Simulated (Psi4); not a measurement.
# doublet [MoCl2O2]+ at 5 levels

Wanted: a comparison of 5 runs (U-r2SCAN/def2-SVP, UBLYP/def2-SVP, UM06-L/def2-SVP, UPBE/def2-SVP, UTPSS/def2-SVP) of doublet [MoCl2O2]+. 

The calculation is run with Psi4 1.11.

10 further runs of the same task are left out: 8 that didn't finish, 2 set aside as unsound or not needed.

### Step 1. Starting point

The species is [MoCl2O2]+ (5 atoms), meant as a doublet with charge +1. As SMILES of the parent species, `O=[Mo](=O)(Cl)Cl`. The coordinates come from a PBE0-D4/def2-TZVP relaxation. That shape belongs to the parent species and isn't relaxed for this state.

Bond lengths: O1–Mo2 1.663 Å, Mo2–O3 1.663 Å, Mo2–Cl4 2.242 Å, Mo2–Cl5 2.242 Å. Angles: O1–Mo2–O3 106.8°, O1–Mo2–Cl4 109.6°, O1–Mo2–Cl5 109.6°, O3–Mo2–Cl4 109.6°, O3–Mo2–Cl5 109.6°, Cl4–Mo2–Cl5 111.7°.

### Step 2. A single-point energy at U-r2SCAN/def2-SVP (core potential) (run 1)

cl2moo2.xyz

```xyz
5
Cl2MoO2
O      0.160790    -0.193810     1.710330
Mo     0.067390    -0.061640     0.055230
O      1.227030    -1.074450    -0.573270
Cl    -1.960190    -0.720580    -0.637400
Cl     0.504990     2.050480    -0.554890
```

run_ase.py

```python
import numpy as np
from ase.calculators.psi4 import Psi4
from ase.io import read

a = read('cl2moo2.xyz')
calc = Psi4(atoms=a, method='r2scan', basis='def2-SVP', memory='2200MB', num_threads=1, charge=1, multiplicity=2, label='cl2moo2', reference='uks')
calc.psi4.set_options({'puream': True, 'e_convergence': 1e-09, 'd_convergence': 1e-08, 'scf_type': 'pk', 'dft_radial_points': 99, 'dft_spherical_points': 590, 'maxiter': 100})
a.calc = calc

print(f'energy: {a.get_potential_energy():.6f} eV')
```

Launch:

```console
python run_ase.py
```

cl2moo2.dat:

```text
[...]
    !!!  WARNING: ECP capability is in beta. Please check occupations closely.  !!!
[...]
  Running in c1 symmetry.
[...]
  Nuclear repulsion =  327.309723448332477
[...]
  Multiplicity = 2
[...]
  Nalpha       = 32
  Nbeta        = 31
[...]
    Number of basis functions: 95
[...]
   @UKS iter   1: -1137.22678878909983    8.03696e-01   1.62053e-02 ADIIS/DIIS
[...]
   @UKS iter  28: -1138.32952614999544   -2.04636e-12   5.52196e-09 DIIS
[...]
   @S^2 Observed:                7.768867593E-01
[...]
    Orbital Energies [Eh]
    ---------------------
    Alpha Occupied:
       1A   -101.443473     2A   -101.443446     3A    -19.315068
       4A    -19.315066     5A     -9.642741     6A     -9.642729
       7A     -7.389507     8A     -7.389501     9A     -7.387148
      10A     -7.387144    11A     -7.384967    12A     -7.384958
      13A     -2.908720    14A     -1.937450    15A     -1.922827
      16A     -1.906931    17A     -1.194883    18A     -1.186900
      19A     -1.036409    20A     -1.031825    21A     -0.718989
      22A     -0.691009    23A     -0.675513    24A     -0.667744
      25A     -0.652114    26A     -0.622998    27A     -0.620839
      28A     -0.598325    29A     -0.573622    30A     -0.565239
      31A     -0.561281    32A     -0.550338
[...]
  @UKS Final Energy: -1138.32952614999544
   => Energetics <=
    Nuclear Repulsion Energy =            327.3097234483324769
    One-Electron Energy =               -2229.1131584287031728
    Two-Electron Energy =                 844.4279152336587231
    DFT Exchange-Correlation Energy =     -80.9540064032835005
    Empirical Dispersion Energy =           0.0000000000000000
    VV10 Nonlocal Energy =                  0.0000000000000000
    Total Energy =                      -1138.3295261499954449
[...]
 Multipole Moments:
 ------------------------------------------------------------------------------------
     Multipole            Electronic (a.u.)      Nuclear  (a.u.)        Total (a.u.)
 ------------------------------------------------------------------------------------
 L = 1.  Multiply by 2.5417464519 to convert [e a0] to [Debye]
 Dipole X            :         10.4528736          -10.6153946           -0.1625210
 Dipole Y            :         -9.5549190            9.7034175            0.1484985
 Dipole Z            :          8.5649906           -8.6981482           -0.1331576
 Magnitude           :                                                    0.2572855
[...]
```

Standard output:

```text
energy: -30975.524159 eV
```

Run time: 54 s. Hardware: 1 thread of Intel Xeon 6975P-C (Granite Rapids), shared host; peak memory 1.1 GiB.

### Step 3. The energy at UBLYP/def2-SVP (core potential) (run 2)

input.json

```json
{
  "schema_name": "qcschema_input",
  "schema_version": 1,
  "molecule": {
    "schema_name": "qcschema_molecule",
    "schema_version": 2,
    "symbols": ["O", "Mo", "O", "Cl", "Cl"],
    "geometry": [0.30384906, -0.36624782, 3.23205528, 0.12734864, -0.11648272, 0.10436957, 2.31875065, -2.03041623, -1.0833233, -3.70422225, -1.36169885, -1.20451143, 0.9542928, 3.87484562, -1.04859013],
    "molecular_charge": 1,
    "molecular_multiplicity": 2,
    "fix_symmetry": "c1",
    "fix_com": true,
    "fix_orientation": true
  },
  "driver": "energy",
  "model": {
    "method": "blyp",
    "basis": "def2-SVP"
  },
  "keywords": {
    "reference": "uks",
    "puream": true,
    "e_convergence": 1e-09,
    "d_convergence": 1e-08,
    "scf_type": "pk",
    "dft_radial_points": 99,
    "dft_spherical_points": 590,
    "maxiter": 100,
    "scf_properties": ["MAYER_INDICES", "WIBERG_LOWDIN_INDICES", "MULLIKEN_CHARGES"]
  }
}
```

Launch:

```console
psi4 --qcschema input.json -n 1 --memory 2200MB
```

stdout:

```text
[...]
    !!!  WARNING: ECP capability is in beta. Please check occupations closely.  !!!
[...]
  Running in c1 symmetry.
[...]
  Nuclear repulsion =  327.309723767329160
[...]
  Multiplicity = 2
[...]
  Nalpha       = 32
  Nbeta        = 31
[...]
    Number of basis functions: 95
[...]
   @UKS iter   1: -1137.16013942362747    1.00308e+00   1.74554e-02 DIIS/ADIIS
[...]
   @UKS iter  40: -1138.40745995002476   -9.09495e-13   8.77202e-09 DIIS
[...]
   @S^2 Observed:                7.578090394E-01
[...]
    Orbital Energies [Eh]
    ---------------------
    Alpha Occupied:
       1A   -100.980562     2A   -100.980537     3A    -19.107976
       4A    -19.107971     5A     -9.446473     6A     -9.446450
       7A     -7.280171     8A     -7.280162     9A     -7.279772
      10A     -7.279768    11A     -7.275245    12A     -7.275235
      13A     -2.807289    14A     -1.861980    15A     -1.850866
      16A     -1.836588    17A     -1.110572    18A     -1.103325
      19A     -0.997020    20A     -0.992771    21A     -0.668657
      22A     -0.648645    23A     -0.638414    24A     -0.634415
      25A     -0.618460    26A     -0.593642    27A     -0.570499
      28A     -0.566126    29A     -0.551308    30A     -0.545812
      31A     -0.537759    32A     -0.530445
[...]
  @UKS Final Energy: -1138.40745995002476
   => Energetics <=
    Nuclear Repulsion Energy =            327.3097237673291602
    One-Electron Energy =               -2229.6177243709003051
    Two-Electron Energy =                 844.9532362219874813
    DFT Exchange-Correlation Energy =     -81.0526955684410098
    Empirical Dispersion Energy =           0.0000000000000000
    VV10 Nonlocal Energy =                  0.0000000000000000
    Total Energy =                      -1138.4074599500247587
[...]
 Multipole Moments:
 ------------------------------------------------------------------------------------
     Multipole            Electronic (a.u.)      Nuclear  (a.u.)        Total (a.u.)
 ------------------------------------------------------------------------------------
 L = 1.  Multiply by 2.5417464519 to convert [e a0] to [Debye]
 Dipole X            :         23.4325200          -23.9851220           -0.5526020
 Dipole Y            :        -21.4144890           21.9194246            0.5049356
 Dipole Z            :         19.1989695          -19.6516967           -0.4527272
 Magnitude           :                                                    0.8748091
[...]
  Mulliken Charges: (a.u.)
   Center  Symbol    Alpha    Beta     Spin     Total
       1     O     4.21633  3.86810  0.34823 -0.08443
       2    MO     6.47827  6.63795 -0.15968  0.88377
       3     O     4.21633  3.86811  0.34822 -0.08444
       4    CL     8.54455  8.31291  0.23164  0.14254
       5    CL     8.54452  8.31292  0.23160  0.14256
   Total alpha = 32.00000, Total beta = 31.00000, Total charge =  1.00000
  Mayer Bond Indices:
  Total Bond Index:
[...]
```

The result, in JSON:

```text
{
 "driver": "energy",
 "model": {
  "method": "blyp",
  "basis": "def2-SVP"
 },
 "success": true,
 "return_result": -1138.4074599500248,
 "properties": {
  "calcinfo_nbasis": 95,
  "calcinfo_nmo": 95,
  "calcinfo_nalpha": 32,
  "calcinfo_nbeta": 31,
  "calcinfo_natom": 5,
  "nuclear_repulsion_energy": 327.30972376732916,
  "return_energy": -1138.4074599500248,
  "scf_one_electron_energy": -2229.6177243709003,
  "scf_two_electron_energy": 844.9532362219875,
  "scf_xc_energy": -81.05269556844101,
  "scf_dipole_moment": [-0.5526020434251429, 0.5049355945511991, -0.45272720187926296],
  "scf_total_energy": -1138.4074599500248,
  "scf_iterations": 40
 }
}
```

It took 29 s on 1 thread of Intel Xeon 6975P-C (Granite Rapids), shared host; peak memory 0.93 GiB.

Runs 3 to 4 aren't shown in full; the table further down has their settings and results.

### Step 4. Energy and gradient at UTPSS/def2-SVP (core potential) (run 5)

job.json

```json
{
 "schema_name": "qcschema_input",
 "schema_version": 1,
 "molecule": {
  "schema_name": "qcschema_molecule",
  "schema_version": 2,
  "symbols": ["O", "Mo", "O", "Cl", "Cl"],
  "geometry": [0.30384906, -0.36624782, 3.23205528, 0.12734864, -0.11648272, 0.10436957, 2.31875065, -2.03041623, -1.0833233, -3.70422225, -1.36169885, -1.20451143, 0.9542928, 3.87484562, -1.04859013],
  "molecular_charge": 1,
  "molecular_multiplicity": 2,
  "fix_symmetry": "c1",
  "fix_com": true,
  "fix_orientation": true
 },
 "driver": "gradient",
 "model": {
  "method": "tpss",
  "basis": "def2-SVP"
 },
 "keywords": {
  "reference": "uks",
  "puream": true,
  "e_convergence": 1e-09,
  "d_convergence": 1e-08,
  "scf_type": "pk",
  "dft_radial_points": 99,
  "dft_spherical_points": 590,
  "maxiter": 100,
  "scf_properties": ["MULLIKEN_CHARGES", "LOWDIN_CHARGES", "MAYER_INDICES"]
 }
}
```

Launch:

```console
psi4 --qcschema job.json -n 1 --memory 2200MB
```

stdout:

```text
[...]
    !!!  WARNING: ECP capability is in beta. Please check occupations closely.  !!!
[...]
  Running in c1 symmetry.
[...]
  Nuclear repulsion =  327.309723767329160
[...]
  Multiplicity = 2
[...]
  Nalpha       = 32
  Nbeta        = 31
[...]
    Number of basis functions: 95
[...]
   @UKS iter   1: -1137.30724518162742    9.30426e-01   1.68727e-02 ADIIS/DIIS
[...]
   @UKS iter  34: -1138.49091288314116   -2.04636e-12   9.54593e-09 DIIS
[...]
   @S^2 Observed:                7.634456382E-01
[...]
    Orbital Energies [Eh]
    ---------------------
    Alpha Occupied:
       1A   -101.244903     2A   -101.244879     3A    -19.232589
       4A    -19.232587     5A     -9.518129     6A     -9.518114
       7A     -7.300288     8A     -7.300281     9A     -7.298771
      10A     -7.298769    11A     -7.295675    12A     -7.295663
      13A     -2.844663    14A     -1.891011    15A     -1.879149
      16A     -1.865147    17A     -1.152501    18A     -1.144808
      19A     -1.018335    20A     -1.013953    21A     -0.693627
      22A     -0.667864    23A     -0.657612    24A     -0.650499
      25A     -0.634565    26A     -0.608773    27A     -0.594384
      28A     -0.584796    29A     -0.563015    30A     -0.558344
      31A     -0.553155    32A     -0.542150
[...]
  @UKS Final Energy: -1138.49091288314116
   => Energetics <=
    Nuclear Repulsion Energy =            327.3097237673291602
    One-Electron Energy =               -2229.3070803837454150
    Two-Electron Energy =                 844.6258188959603785
    DFT Exchange-Correlation Energy =     -81.1193751626853299
    Empirical Dispersion Energy =           0.0000000000000000
    VV10 Nonlocal Energy =                  0.0000000000000000
    Total Energy =                      -1138.4909128831411635
[...]
 Multipole Moments:
 ------------------------------------------------------------------------------------
     Multipole            Electronic (a.u.)      Nuclear  (a.u.)        Total (a.u.)
 ------------------------------------------------------------------------------------
 L = 1.  Multiply by 2.5417464519 to convert [e a0] to [Debye]
 Dipole X            :         23.5468783          -23.9851220           -0.4382437
 Dipole Y            :        -21.5190053           21.9194246            0.4004193
 Dipole Z            :         19.2926526          -19.6516967           -0.3590441
 Magnitude           :                                                    0.6937621
[...]
  Mulliken Charges: (a.u.)
   Center  Symbol    Alpha    Beta     Spin     Total
       1     O     4.25803  3.84842  0.40962 -0.10645
       2    MO     6.39589  6.58110 -0.18521  1.02301
       3     O     4.25804  3.84841  0.40963 -0.10645
       4    CL     8.54403  8.36103  0.18300  0.09493
       5    CL     8.54400  8.36104  0.18296  0.09495
   Total alpha = 32.00000, Total beta = 31.00000, Total charge =  1.00000
  Lowdin Charges: (a.u.)
   Center  Symbol    Alpha    Beta     Spin     Total
       1     O     4.13509  3.73596  0.39913  0.12895
[...]
  -Total Gradient:
     Atom            X                  Y                   Z
    ------   -----------------  -----------------  -----------------
       1       -0.007103716137     0.007903577413    -0.053443058730
       2        0.043682728012    -0.039942708412     0.035800671110
       3       -0.039262352196     0.034476760032     0.015449058392
       4        0.005438549314     0.003324923434     0.001261580700
       5       -0.002693857090    -0.005818283336     0.000981858473
[...]
```

The result, in JSON:

```text
{
 "driver": "gradient",
 "model": {
  "method": "tpss",
  "basis": "def2-SVP"
 },
 "success": true,
 "return_result": [-0.007103716136596716, 0.00790357741270549, -0.05344305873018229, 0.04368272801234607, -0.03994270841224236, 0.03580067110973478, -0.03926235219578339, 0.03447676003178862, 0.015449058391796971, 0.005438549313956931, 0.0033249234336137565, 0.0012615806997561402, -0.002693857089684608, -0.005818283335553648, 0.000981858473346954],
 "properties": {
  "calcinfo_nbasis": 95,
  "calcinfo_nmo": 95,
  "calcinfo_nalpha": 32,
  "calcinfo_nbeta": 31,
  "calcinfo_natom": 5,
  "nuclear_repulsion_energy": 327.30972376732916,
  "return_energy": -1138.4909128831412,
  "return_gradient": [-0.007103716136596716, 0.00790357741270549, -0.05344305873018229, 0.04368272801234607, -0.03994270841224236, 0.03580067110973478, -0.03926235219578339, 0.03447676003178862, 0.015449058391796971, 0.005438549313956931, 0.0033249234336137565, 0.0012615806997561402, -0.002693857089684608, -0.005818283335553648, 0.000981858473346954],
  "scf_one_electron_energy": -2229.3070803837454,
  "scf_two_electron_energy": 844.6258188959604,
  "scf_xc_energy": -81.11937516268533,
  "scf_dipole_moment": [-0.4382437013002587, 0.4004192869431904, -0.35904405943983875],
  "scf_total_energy": -1138.4909128831412,
  "scf_total_gradient": [-0.007103716136596716, 0.00790357741270549, -0.05344305873018229, 0.04368272801234607, -0.03994270841224236, 0.03580067110973478, -0.03926235219578339, 0.03447676003178862, 0.015449058391796971, 0.005438549313956931, 0.0033249234336137565, 0.0012615806997561402, -0.002693857089684608, -0.005818283335553648, 0.000981858473346954],
  "scf_iterations": 34
 }
}
```

It took 75 s on 1 thread of Intel Xeon 6975P-C (Granite Rapids), shared host; peak memory 1.1 GiB.

### Step 5. All runs side by side

| run | level | properties | task | energy (Eh) | HOMO energy (eV) | LUMO energy (eV) | ⟨S²⟩ | wall time |
| --- | --- | --- | --- | --- | --- | --- | --- | --- |
| 1 | U-r2SCAN/def2-SVP (core potential) | – | energy | -1138.329526 | -14.89 | -14.71 | 0.777 | 54 s |
| 2 | UBLYP/def2-SVP (core potential) | (mayer, wiberg, mulliken) | energy | -1138.407460 | -14.31 | -14.29 | 0.758 | 29 s |
| 3 | UM06-L/def2-SVP (core potential) | – | gradient | -1138.435539 | -14.85 | -14.72 | 0.777 | 50 s |
| 4 | UPBE/def2-SVP (core potential) | – | gradient | -1137.947451 | -14.53 | -14.52 | 0.758 | 41 s |
| 5 | UTPSS/def2-SVP (core potential) | (mulliken, lowdin, mayer) | gradient | -1138.490913 | -14.67 | -14.57 | 0.763 | 75 s |

### Step 6. Results

| quantity | value |
| --- | --- |
| run 5: total energy | -1138.49091 Eh |
| run 5: HOMO energy (highest over α and β) | -14.67 eV |
| run 5: LUMO energy (lowest over α and β) | -14.57 eV |
| run 5: ⟨S²⟩ | 0.763 |
| run 5: largest force on an atom | 3.557 eV/Å |

Totals of different functionals can't be ranked against each other. All runs together took 4.2 min, the longest 75 s.
